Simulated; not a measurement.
# Li3W2: the cost of one run

Program: an electronic-structure code. Level of theory: DFT PBE, scalar-relativistic, plane waves, PAW. These are calculated values, not measurements.

1 further run of the same task is left out (it didn't finish).

## (1) Starting point

The structure is trigonal, space group P-3m1 (No. 164). The conventional cell has a = 3.552 Å, b = 3.552 Å, c = 5.585 Å, α = 90.00°, β = 90.00°, γ = 120.00°. Around Li (site symmetry 3m) lie 4 W at 2.13 to 2.22 Å. Around Li (site symmetry -3m) lie 6 W at 2.48 Å. W (site symmetry 3m) is surrounded by 7 Li at 2.13 to 2.48 Å.

Coordinates:

```cif
data_structure
_symmetry_space_group_name_H-M 'P-3m1'
_symmetry_Int_Tables_number 164
_cell_length_a 3.5518
_cell_length_b 3.5518
_cell_length_c 5.5855
_cell_angle_alpha 90.000
_cell_angle_beta 90.000
_cell_angle_gamma 120.000
_cell_volume 61.02
loop_
_atom_site_label
_atom_site_type_symbol
_atom_site_symmetry_multiplicity
_atom_site_Wyckoff_symbol
_atom_site_fract_x
_atom_site_fract_y
_atom_site_fract_z
_atom_site_occupancy
Li1 Li 2 d 0.66667 0.33333 0.35459 1
Li2 Li 1 a 0.00000 0.00000 0.00000 1
W1 W 2 d 0.66667 0.33333 0.75159 1
```

The cell is invented: species swapped into a database cell of Sm2O3 (P-3m1, No. 164), with W on the Sm sites and Li on the O sites. Its size is a rough estimate.

## (2) Probe: one point on a coarse mesh

input.yaml reads:

```yaml
crystal:
  lattice:
    - [3.55181134, 0.0, 0.0]
    - [-1.77590567, 3.07595885, 0.0]
    - [0.0, 0.0, 5.58547719]
  atoms:
    - { symbol: Li, position: [0.66666667, 0.33333333, 0.35458589] }
    - { symbol: Li, position: [0.33333333, 0.66666667, 0.64541411] }
    - { symbol: Li, position: [0.0, 0.0, 0.0] }
    - { symbol: W, position: [0.66666667, 0.33333333, 0.75159484] }
    - { symbol: W, position: [0.33333333, 0.66666667, 0.24840516] }
basis:
  ecutwfc: 420
kpoints:
  mp_grid: { grid: [6, 6, 4] }
hamiltonian:
  xc: pbe
scf:
  occupations: { method: gaussian, width: 0.1 }
  lower_state_search: "off"
output:
  forces: true
  stress: true
  eigenvalues: true
```

Run with:

```
$ dft run input.yaml --threads 1 --pin off --max-ram 2560MiB --backend cpu --events-out ev --progress --plain --runs-dir out
```

**Question.** How long does this run take on 1 thread of Intel Xeon 6975P-C (Granite Rapids), shared host, and how much memory does it need?

About 1.1 s, with a peak of 0.37 GiB.
